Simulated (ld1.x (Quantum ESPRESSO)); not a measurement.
# Pseudopotential generation for Eu: PAW, PBE

Aim: build the potential from the settings below, then test how well it stands in for the atom: other configurations, scattering, ghost states and the plane-wave cutoff that it needs.

The numbers are computed with ld1.x (Quantum ESPRESSO) 7.5 (PBE, scalar-relativistic, spin-unpolarised reference atom).

15 further runs of the same task are left out: 9 that didn't finish, 6 set aside as unsound or not needed.

## (1) Settings

The settings as typed:

- element: europium (Eu, Z = 63)
- type: PAW
- frozen core: [Kr] 4d10
- valence charge: 17
- reference configuration: 4f7 5s2 5p6 5d0 6s2 6p0
- partial waves: 5s (bound): rcut 2.25, rcutus 3.00 bohr; 6s (bound): rcut 2.25, rcutus 3.00 bohr; 5p (bound): rcut 2.15, rcutus 2.65 bohr; 6p (bound, empty): rcut 2.15, rcutus 2.65 bohr; 5d (bound, empty): rcut 3.25, rcutus 4.30 bohr; 5d channel at 0.25 Ry: rcut 3.25, rcutus 4.30 bohr; 4f (bound): rcut 0.85, rcutus 1.15 bohr; 4f channel at 0.55 Ry: rcut 0.85, rcutus 1.15 bohr
- local potential: all-electron potential smoothed inside 2.35 bohr (lloc = -2)
- core correction: Bessel-smoothed model core inside 1.05 bohr
- augmentation charge: BG, radius 0.80 bohr

An earlier all-electron run gives the scale for the radii.

All-electron outer shells of the reference configuration (PBE, scalar-relativistic, ld1.x):

```json
{"shell": "4p", "level (eV)": "-258.32", "outermost node (bohr)": "0.30", "outermost maximum (bohr)": "0.55"}
{"shell": "4d", "level (eV)": "-134.83", "outermost node (bohr)": "0.27", "outermost maximum (bohr)": "0.57"}
{"shell": "5s", "level (eV)": "-44.66", "outermost node (bohr)": "0.67", "outermost maximum (bohr)": "1.23"}
{"shell": "5p", "level (eV)": "-23.77", "outermost node (bohr)": "0.72", "outermost maximum (bohr)": "1.41"}
{"shell": "6s", "level (eV)": "-3.62", "outermost node (bohr)": "1.67", "outermost maximum (bohr)": "3.60"}
{"shell": "4f", "level (eV)": "-2.72", "outermost node (bohr)": "–", "outermost maximum (bohr)": "0.60"}
{"shell": "5d", "level (eV)": "-1.56", "outermost node (bohr)": "0.82", "outermost maximum (bohr)": "2.16"}
{"shell": "6p", "level (eV)": "-1.20", "outermost node (bohr)": "2.02", "outermost maximum (bohr)": "4.93"}
```

## (2) Generating the potential

The input, Eu.in:

```
 &input
   title='Eu', zed=63., rel=1, dft='PBE', iswitch=3,
   config='[Xe] 4f7 5d0 6s2 6p0',
   nld=4, rlderiv=4.65, eminld=-5.0, emaxld=5.0, deld=0.02
 /
 &inputp
   pseudotype=3, lpaw=.true., tm=.true., lloc=-2, rcloc=2.35,
   nlcc=.true., new_core_ps=.true., rcore=1.05,
   which_augfun='BG', rmatch_augfun=0.80,
   file_pseudopw='Eu.UPF', file_wfcaegen='ae.wfc', file_wfcncgen='nc.wfc', file_beta='beta', file_chi='chi', file_wfcusgen='us.wfc'
 /
8
5S  1  0   2.00   0.00  2.25  3.00  0.0
6S  2  0   2.00   0.00  2.25  3.00  0.0
5P  2  1   6.00   0.00  2.15  2.65  0.0
6P  3  1   0.00   0.00  2.15  2.65  0.0
5D  3  2   0.00   0.00  3.25  4.30  0.0
5D  3  2   0.00   0.25  3.25  4.30  0.0
4F  4  3   7.00   0.00  0.85  1.15  0.0
4F  4  3   0.00   0.55  0.85  1.15  0.0
 &test
   configts(1)='4f7 5s2 5p6 5d0 6s2 6p0'
 /
```

Launch:

```bash
$ ld1.x < Eu.in > Eu.out
```

What the program wrote to Eu.out (without the banner and most projector matrices):

```text
     Program LD1 v.7.5
     --------------------------- All-electron run ----------------------------

     Eu
     scalar relativistic calculation

     atomic number is 63.00
     dft =PBE   lsd =0 sic =0 latt =0  beta=0.20 tr2=1.0E-14
     Exchange-correlation= PBE
                           (   1   4   3   4   0   0   0)
     mesh =1261 r(mesh) = 100.16965 a.u. xmin = -7.00 dx = 0.01250
     1 Ry =  13.60569312 eV, c = 137.03599908

     n l     nl                  e(Ry)          e(Ha)          e(eV)
     1 0     1S 1( 2.00)     -3555.2366     -1777.6183    -48371.4578
     2 0     2S 1( 2.00)      -583.8115      -291.9057     -7943.1601
     2 1     2P 1( 6.00)      -520.1192      -260.0596     -7076.5819
     3 0     3S 1( 2.00)      -128.4701       -64.2351     -1747.9252
     3 1     3P 1( 6.00)      -108.6520       -54.3260     -1478.2859
     4 0     4S 1( 2.00)       -25.5039       -12.7520      -346.9986
     4 1     4P 1( 6.00)       -18.9862        -9.4931      -258.3200
     3 2     3D 1(10.00)       -82.1721       -41.0860     -1118.0082
     5 0     5S 1( 2.00)        -3.2828        -1.6414       -44.6643
     5 1     5P 1( 6.00)        -1.7473        -0.8736       -23.7732
     4 2     4D 1(10.00)        -9.9095        -4.9548      -134.8257
     4 3     4F 1( 7.00)        -0.1997        -0.0998        -2.7164
     5 2     5D 1( 0.00)        -0.1144        -0.0572        -1.5568
     6 0     6S 1( 2.00)        -0.2663        -0.1331        -3.6227
     6 1     6P 1( 0.00)        -0.0879        -0.0440        -1.1962

     final scf error:  7.6E-16 reached in  30 iterations

     Etot =  -21688.134433 Ry,  -10844.067217 Ha, -295082.101508 eV

     Ekin =   23237.148930 Ry,   11618.574465 Ha,  316157.517392 eV
     Encl =  -52865.583343 Ry,  -26432.791672 Ha, -719272.903739 eV
     Eh   =    8424.299131 Ry,    4212.149565 Ha,  114618.428746 eV
     Exc  =    -483.999150 Ry,    -241.999575 Ha,   -6585.143907 eV

     normalization and overlap integrals

     s(1S/1S) =  1.000000  <r> =   0.0223  <r2> =    0.0007  r(max) =   0.0142
     s(2S/2S) =  1.000000  <r> =   0.0951  <r2> =    0.0107  r(max) =   0.0806
     s(2P/2P) =  1.000000  <r> =   0.0839  <r2> =    0.0086  r(max) =   0.0652
     s(3S/3S) =  1.000000  <r> =   0.2495  <r2> =    0.0711  r(max) =   0.2275
     s(3P/3P) =  1.000000  <r> =   0.2480  <r2> =    0.0713  r(max) =   0.2247
     s(4S/4S) =  1.000000  <r> =   0.5660  <r2> =    0.3615  r(max) =   0.5256
     s(4P/4P) =  1.000000  <r> =   0.5994  <r2> =    0.4086  r(max) =   0.5526
     s(3D/3D) =  1.000000  <r> =   0.2259  <r2> =    0.0600  r(max) =   0.1839
     s(5S/5S) =  1.000000  <r> =   1.3808  <r2> =    2.1470  r(max) =   1.2298
     s(5P/5P) =  1.000000  <r> =   1.6302  <r2> =    3.0277  r(max) =   1.4111
     s(4D/4D) =  1.000000  <r> =   0.6541  <r2> =    0.4967  r(max) =   0.5737
     s(4F/4F) =  1.000000  <r> =   0.9778  <r2> =    1.3493  r(max) =   0.5956
     s(5D/5D) =  1.000000  <r> =   3.3753  <r2> =   14.4915  r(max) =   2.1584
     s(6S/6S) =  1.000000  <r> =   4.2666  <r2> =   20.7166  r(max) =   3.6034
     s(6P/6P) =  1.000000  <r> =   6.0331  <r2> =   41.9713  r(max) =   4.9252

     ------------------------ End of All-electron run ------------------------

     --------------------- Generating PAW atomic setup --------------------

      Generating local potential from pseudized AE potential:
      Matching radius rcloc =   2.3500
      Enforcing V''(0)=0 (lloc=-2)

      Local pseudo, rcloc= 2.356 Estimated cut-off energy=     5.84 Ry

      Computing core charge for nlcc:

       r > 1.06 : true rho core
      Core charge pseudized with two Bessel functions
      Integrated core pseudo-charge :  17.41
      Wfc-us  5S rcutus= 3.025  Estimated cut-off energy=     6.48 Ry
      Wfc-us  6S rcutus= 3.025  Estimated cut-off energy=    13.14 Ry
      Wfc-us  5P rcutus= 2.669  Estimated cut-off energy=    12.04 Ry
      Wfc-us  6P rcutus= 2.669  Estimated cut-off energy=    22.35 Ry
      Wfc-us  5D rcutus= 4.292  Estimated cut-off energy=     6.27 Ry
      Wfc-us  5D rcutus= 4.292  Estimated cut-off energy=    11.12 Ry
      Wfc-us  4F rcutus= 1.141  Estimated cut-off energy=   120.65 Ry
      Wfc-us  4F rcutus= 1.141  Estimated cut-off energy=   126.13 Ry

     Required augmentation: BG   radius:    0.800000
     Message from routine us2paw:
     WARNING: using Bloechl style augmentation functions is not a good idea, as analytical overlap are not implemented in pwscf: use BESSEL or GAUSS instead.
     Message from routine us2paw:
     WARNING: using Bloechl style augmentation functions is not a good idea, as analytical overlap are not implemented in pwscf: use BESSEL or GAUSS instead.
     Message from routine us2paw:
     WARNING: using Bloechl style augmentation functions is not a good idea, as analytical overlap are not implemented in pwscf: use BESSEL or GAUSS instead.
     Message from routine us2paw:
     WARNING: using Bloechl style augmentation functions is not a good idea, as analytical overlap are not implemented in pwscf: use BESSEL or GAUSS instead.
     [... 1 repeated line left out ...]
     WARNING: using Bloechl style augmentation functions is not a good idea, as analytical overlap are not implemented in pwscf: use BESSEL or GAUSS instead.
     [... 1 repeated line left out ...]
     WARNING: using Bloechl style augmentation functions is not a good idea, as analytical overlap are not implemented in pwscf: use BESSEL or GAUSS instead.
     [... 1 repeated line left out ...]
     WARNING: using Bloechl style augmentation functions is not a good idea, as analytical overlap are not implemented in pwscf: use BESSEL or GAUSS instead.
     [... 1 repeated line left out ...]
     WARNING: using Bloechl style augmentation functions is not a good idea, as analytical overlap are not implemented in pwscf: use BESSEL or GAUSS instead.
     [... 1 repeated line left out ...]
     WARNING: using Bloechl style augmentation functions is not a good idea, as analytical overlap are not implemented in pwscf: use BESSEL or GAUSS instead.
     [... 1 repeated line left out ...]
     WARNING: using Bloechl style augmentation functions is not a good idea, as analytical overlap are not implemented in pwscf: use BESSEL or GAUSS instead.
     [... 1 repeated line left out ...]
     WARNING: using Bloechl style augmentation functions is not a good idea, as analytical overlap are not implemented in pwscf: use BESSEL or GAUSS instead.
     [... 1 repeated line left out ...]
     WARNING: using Bloechl style augmentation functions is not a good idea, as analytical overlap are not implemented in pwscf: use BESSEL or GAUSS instead.
     [... 1 repeated line left out ...]
     WARNING: using Bloechl style augmentation functions is not a good idea, as analytical overlap are not implemented in pwscf: use BESSEL or GAUSS instead.
     [... 1 repeated line left out ...]
     WARNING: using Bloechl style augmentation functions is not a good idea, as analytical overlap are not implemented in pwscf: use BESSEL or GAUSS instead.
     [... 1 repeated line left out ...]
     WARNING: using Bloechl style augmentation functions is not a good idea, as analytical overlap are not implemented in pwscf: use BESSEL or GAUSS instead.
     [... 1 repeated line left out ...]
     WARNING: using Bloechl style augmentation functions is not a good idea, as analytical overlap are not implemented in pwscf: use BESSEL or GAUSS instead.
     [... 1 repeated line left out ...]
     WARNING: using Bloechl style augmentation functions is not a good idea, as analytical overlap are not implemented in pwscf: use BESSEL or GAUSS instead.
     [... 1 repeated line left out ...]
     WARNING: using Bloechl style augmentation functions is not a good idea, as analytical overlap are not implemented in pwscf: use BESSEL or GAUSS instead.
     [... 1 repeated line left out ...]
     WARNING: using Bloechl style augmentation functions is not a good idea, as analytical overlap are not implemented in pwscf: use BESSEL or GAUSS instead.
     [... 1 repeated line left out ...]
     WARNING: using Bloechl style augmentation functions is not a good idea, as analytical overlap are not implemented in pwscf: use BESSEL or GAUSS instead.
     [... 1 repeated line left out ...]
     WARNING: using Bloechl style augmentation functions is not a good idea, as analytical overlap are not implemented in pwscf: use BESSEL or GAUSS instead.
     [... 1 repeated line left out ...]
     WARNING: using Bloechl style augmentation functions is not a good idea, as analytical overlap are not implemented in pwscf: use BESSEL or GAUSS instead.
     [... 1 repeated line left out ...]
     WARNING: using Bloechl style augmentation functions is not a good idea, as analytical overlap are not implemented in pwscf: use BESSEL or GAUSS instead.
     [... 1 repeated line left out ...]
     WARNING: using Bloechl style augmentation functions is not a good idea, as analytical overlap are not implemented in pwscf: use BESSEL or GAUSS instead.
     [... 1 repeated line left out ...]
     WARNING: using Bloechl style augmentation functions is not a good idea, as analytical overlap are not implemented in pwscf: use BESSEL or GAUSS instead.
     [... 1 repeated line left out ...]
     WARNING: using Bloechl style augmentation functions is not a good idea, as analytical overlap are not implemented in pwscf: use BESSEL or GAUSS instead.
     [... 1 repeated line left out ...]
     WARNING: using Bloechl style augmentation functions is not a good idea, as analytical overlap are not implemented in pwscf: use BESSEL or GAUSS instead.
     [... 1 repeated line left out ...]
     WARNING: using Bloechl style augmentation functions is not a good idea, as analytical overlap are not implemented in pwscf: use BESSEL or GAUSS instead.
     [... 1 repeated line left out ...]
     WARNING: using Bloechl style augmentation functions is not a good idea, as analytical overlap are not implemented in pwscf: use BESSEL or GAUSS instead.
     Gaussians generated with zeta:    51.660156

     Estimated PAW energy = -641.978197 Ryd

     The PAW screened D coefficients
    -1.92855     0.87459     0.00000     0.00000     0.00000     0.00000
     0.00000     0.00000
     0.87459     0.61390     0.00000     0.00000     0.00000     0.00000
     0.00000     0.00000
     0.00000     0.00000    -1.06941    -0.08493     0.00000     0.00000
     0.00000     0.00000
     0.00000     0.00000    -0.08493    -0.18202     0.00000     0.00000
     0.00000     0.00000
     0.00000     0.00000     0.00000     0.00000    -0.12465    -0.02739
     0.00000     0.00000
     0.00000     0.00000     0.00000     0.00000    -0.02739    -0.14682
     0.00000     0.00000
     0.00000     0.00000     0.00000     0.00000     0.00000     0.00000
    -8.32999    -4.60979
     0.00000     0.00000     0.00000     0.00000     0.00000     0.00000
    -4.60979    -2.60277

     The PAW descreened D coefficients (US)
    11.76986   -10.54681     0.00000     0.00000     0.00000     0.00000
     0.00000     0.00000
   -10.54681   -16.09780     0.00000     0.00000     0.00000     0.00000
     0.00000     0.00000
     0.00000     0.00000     4.92613    -4.00933     0.00000     0.00000
     0.00000     0.00000
     0.00000     0.00000    -4.00933    -3.47647     0.00000     0.00000
     0.00000     0.00000
     0.00000     0.00000     0.00000     0.00000    11.19546     3.12512
     0.00000     0.00000
     0.00000     0.00000     0.00000     0.00000     3.12512    -3.23985
     0.00000     0.00000
     0.00000     0.00000     0.00000     0.00000     0.00000     0.00000
     1.79961     1.68963
     0.00000     0.00000     0.00000     0.00000     0.00000     0.00000
     1.68963     1.32476

     ------------------- End of pseudopotential generation -------------------

     [... the all-electron block is printed once more ...]


     Computing logarithmic derivative in   4.65590
     Computing logarithmic derivative in   4.65590
     Computing the partial wave expansion
     R is outside the sphere for l=    0 j= 0.00
     R is outside the sphere for l=    0 j= 0.00
     R is outside the sphere for l=    1 j= 0.00
     R is outside the sphere for l=    1 j= 0.00
     R is outside the sphere for l=    2 j= 0.00
     R is outside the sphere for l=    2 j= 0.00
     R is outside the sphere for l=    3 j= 0.00
     R is outside the sphere for l=    3 j= 0.00

     ---------------------- Testing the pseudopotential ----------------------

     Eu
     scalar relativistic calculation

     atomic number is 63.00   valence charge is 17.00
     dft = SLA  PW   PBX  PBC   lsd =0 sic =0 latt =0  beta=0.20 tr2=1.0E-14
     mesh =1261 r(mesh) = 100.16965 xmin = -7.00 dx = 0.01250

     n l     nl             e AE (Ry)        e PS (Ry)    De AE-PS (Ry)
     4 3     4F   1( 7.00)       -0.19965       -0.19980        0.00015
     1 0     5S   1( 2.00)       -3.28277       -3.28289        0.00013
     2 1     5P   1( 6.00)       -1.74730       -1.74740        0.00011
     3 2     5D   1( 0.00)       -0.11443       -0.11449        0.00007
     2 0     6S   1( 2.00)       -0.26626       -0.26628        0.00002
     3 1     6P   1( 0.00)       -0.08792       -0.08794        0.00003

     eps = 5.7E-15  iter = 11

     Etot =  -21688.134433 Ry,  -10844.067217 Ha, -295082.101508 eV
     Etotps =  -641.978209 Ry,    -320.989104 Ha,   -8734.558497 eV

     Ekin =     369.544019 Ry,     184.772010 Ha,    5027.902519 eV
     Encl =    -704.756917 Ry,    -352.378458 Ha,   -9588.706334 eV
     Ehrt =     177.233614 Ry,      88.616807 Ha,    2411.386165 eV
     Ecxc =    -483.998925 Ry,    -241.999463 Ha,   -6585.140847 eV
     (Ecc =     -49.670961 Ry,     -24.835481 Ha,    -675.807858 eV)

     ---------------------- End of pseudopotential test ----------------------
```

Wall time 1.7 s (1 thread of Neoverse-V1, shared host). (Generation and the later configuration tests together.)

All-electron and pseudo partial waves u(r) = r·R(r), from the program's wave files:

```csv
r (bohr),6s AE,6s PS,5d AE,5d PS
0.215,0.0891,0.3355,0.0809,0.0007
0.430,-0.1496,0.6157,-0.2061,0.0057
0.645,-0.0097,0.7974,-0.1564,0.0184
0.860,0.1821,0.8576,0.0422,0.0415
1.075,0.2467,0.7976,0.2331,0.0757
1.290,0.2006,0.6404,0.3749,0.1205
1.505,0.0945,0.4234,0.4676,0.1736
1.720,-0.0318,0.1885,0.5213,0.2316
1.935,-0.1546,-0.0286,0.5472,0.2901
2.150,-0.2625,-0.2048,0.5543,0.3449
2.365,-0.3511,-0.3325,0.5494,0.3920
2.580,-0.4203,-0.4173,0.5371,0.4284
2.795,-0.4716,-0.4717,0.5205,0.4524
3.010,-0.5075,-0.5075,0.5015,0.4639
3.225,-0.5303,-0.5303,0.4814,0.4639
3.440,-0.5423,-0.5423,0.4610,0.4547
3.655,-0.5452,-0.5452,0.4404,0.4390
3.870,-0.5405,-0.5405,0.4198,0.4198
4.085,-0.5296,-0.5296,0.3991,0.3992
4.300,-0.5138,-0.5138,0.3786,0.3786
4.515,-0.4941,-0.4941,0.3583,0.3583
4.730,-0.4716,-0.4716,0.3383,0.3383
4.945,-0.4472,-0.4472,0.3187,0.3187
5.160,-0.4216,-0.4216,0.2998,0.2998
5.375,-0.3956,-0.3956,0.2814,0.2814
5.590,-0.3695,-0.3695,0.2639,0.2639
```

## (3) Transferability test

The input, Eu.test.in:

```
 &input
   title='Eu', zed=63., rel=1, dft='PBE', iswitch=2,
   config='[Xe] 4f7 5d0 6s2 6p0'
 /
 &test
   file_pseudo='Eu.UPF', nconf=8,
   configts(1)='4f7 5s2 5p6 5d0 6s2 6p0',
   configts(2)='4f7 5s2 5p6 5d0 6s1 6p0',
   configts(3)='4f7 5s2 5p6 5d0 6s0 6p0',
   configts(4)='4f6 5s2 5p6 5d0 6s0 6p0',
   configts(5)='4f7 5s2 5p6 5d0 6s0 6p2',
   configts(6)='4f7 5s2 5p6 5d0 6s1.5 6p0',
   configts(7)='4f7 5s1 5p6 5d0 6s2 6p0',
   configts(8)='4f8 5s2 5p6 5d0 6s0 6p0'
 /
```

Launch:

```bash
$ ld1.x < Eu.test.in > Eu.test.out
```

Eu.test.out, the pseudopotential blocks:

```text
     ---------------------- Testing the pseudopotential ----------------------

     Eu
     scalar relativistic calculation

     atomic number is 63.00   valence charge is 17.00
     dft =SLA  PW   PBX  PBC   lsd =0 sic =0 latt =0  beta=0.20 tr2=1.0E-14
     mesh =1261 r(mesh) = 100.16965 xmin = -7.00 dx = 0.01250

     n l     nl             e AE (Ry)        e PS (Ry)    De AE-PS (Ry)
     4 3     4F   1( 7.00)       -0.19965       -0.19980        0.00015
     1 0     5S   1( 2.00)       -3.28277       -3.28289        0.00013
     2 1     5P   1( 6.00)       -1.74730       -1.74740        0.00011
     3 2     5D   1( 0.00)       -0.11443       -0.11449        0.00007
     2 0     6S   1( 2.00)       -0.26626       -0.26628        0.00002
     3 1     6P   1( 0.00)       -0.08792       -0.08794        0.00003

     eps = 4.0E-15  iter = 11

     Etot =  -21688.134426 Ry,  -10844.067213 Ha, -295082.101416 eV
     Etotps =  -641.978208 Ry,    -320.989104 Ha,   -8734.558495 eV

     Ekin =     369.544019 Ry,     184.772010 Ha,    5027.902520 eV
     Encl =    -704.756917 Ry,    -352.378458 Ha,   -9588.706333 eV
     Ehrt =     177.233614 Ry,      88.616807 Ha,    2411.386165 eV
     Ecxc =    -483.998925 Ry,    -241.999463 Ha,   -6585.140847 eV
     (Ecc =     -49.670961 Ry,     -24.835481 Ha,    -675.807858 eV)

     ---------------------- End of pseudopotential test ----------------------
```

7 tests gave no usable energy difference (4f7 5s2 5p6 5d0 6s1 6p0; 4f7 5s2 5p6 5d0 6s0 6p0; 4f6 5s2 5p6 5d0 6s0 6p0; 4f7 5s2 5p6 5d0 6s0 6p2; others); the test run stopped with "negative rho".

## (4) Does it scatter like the atom?

Taken from the files of the generation run. The phase is arctan(r·u′/u) with u = r·R, unwrapped, with energies in Ry. A pole is an energy at which the radial function vanishes at the test radius. The pseudo phase is shifted by a multiple of π to meet the all-electron one at the reference energy. Levels narrower than the energy grid can be missing from the poles. Left out: s, where the overlap operator is not positive , so their phases aren't trusted. The last column is the largest difference on the grid between −1 and +1 Ry.

| channel | radius (bohr) | reference (Ry) | poles AE | poles PS | window around the reference with phases within 0.05 rad (Ry) | largest difference near zero (rad) |
| --- | --- | --- | --- | --- | --- | --- |
| p | 4.66 | -0.09 | -1.75, 0.71, 3.51 | -1.75, 0.71, 3.35 | below 1.7 | 0.001 |
| d | 4.66 | -0.11 | 0.03, 1.81, 4.86 | 0.03, 0.75 | below 0.5 | 1.660 |
| f | 4.66 | -0.20 | -0.19, 1.40, 3.60 | -0.19, 1.40, 3.63 | below 4.7 | 0.000 |

Phases (rad) along the scan:

| E (Ry) | d AE | d PS | f AE | f PS |
| --- | --- | --- | --- | --- |
| -5.00 | 1.474 | 1.473 | 1.477 | 1.477 |
| -4.48 | 1.468 | 1.467 | 1.472 | 1.472 |
| -3.96 | 1.462 | 1.460 | 1.466 | 1.466 |
| -3.44 | 1.454 | 1.451 | 1.459 | 1.459 |
| -2.92 | 1.444 | 1.440 | 1.450 | 1.450 |
| -2.40 | 1.430 | 1.426 | 1.439 | 1.439 |
| -1.88 | 1.411 | 1.406 | 1.424 | 1.424 |
| -1.36 | 1.381 | 1.374 | 1.403 | 1.403 |
| -0.84 | 1.322 | 1.313 | 1.368 | 1.368 |
| -0.32 | 1.039 | 1.029 | 1.293 | 1.293 |
| 0.20 | -1.760 | -1.761 | -2.030 | -2.030 |
| 0.72 | -2.964 | -4.625 | -3.897 | -3.897 |
| 1.24 | -4.532 | -5.517 | -4.651 | -4.651 |
| 1.76 | -4.703 | -7.276 | -4.836 | -4.836 |
| 2.28 | -4.803 | -7.620 | -5.569 | -5.547 |
| 2.80 | -4.997 | -7.723 | -7.659 | -7.653 |
| 3.32 | -7.150 | -7.774 | -7.812 | -7.809 |
| 3.84 | -7.712 | -7.805 | -7.885 | -7.881 |
| 4.36 | -7.806 | -7.827 | -7.969 | -7.957 |
| 4.88 | -7.856 | -7.844 | -8.291 | -8.177 |

## (5) Cutoff and ghost test in a Bessel basis

This step uses the generator's waves and projectors in a separate script. Basis: spherical Bessel functions vanishing at 20 bohr, q² up to the cutoff; potential fixed at the reference.

No cutoffs are read. The overlap operator is not positive in s (lowest eigenvalue -0.028), so the test is not defined there. The ghost test is not conclusive.

[end of part 1 of 2]
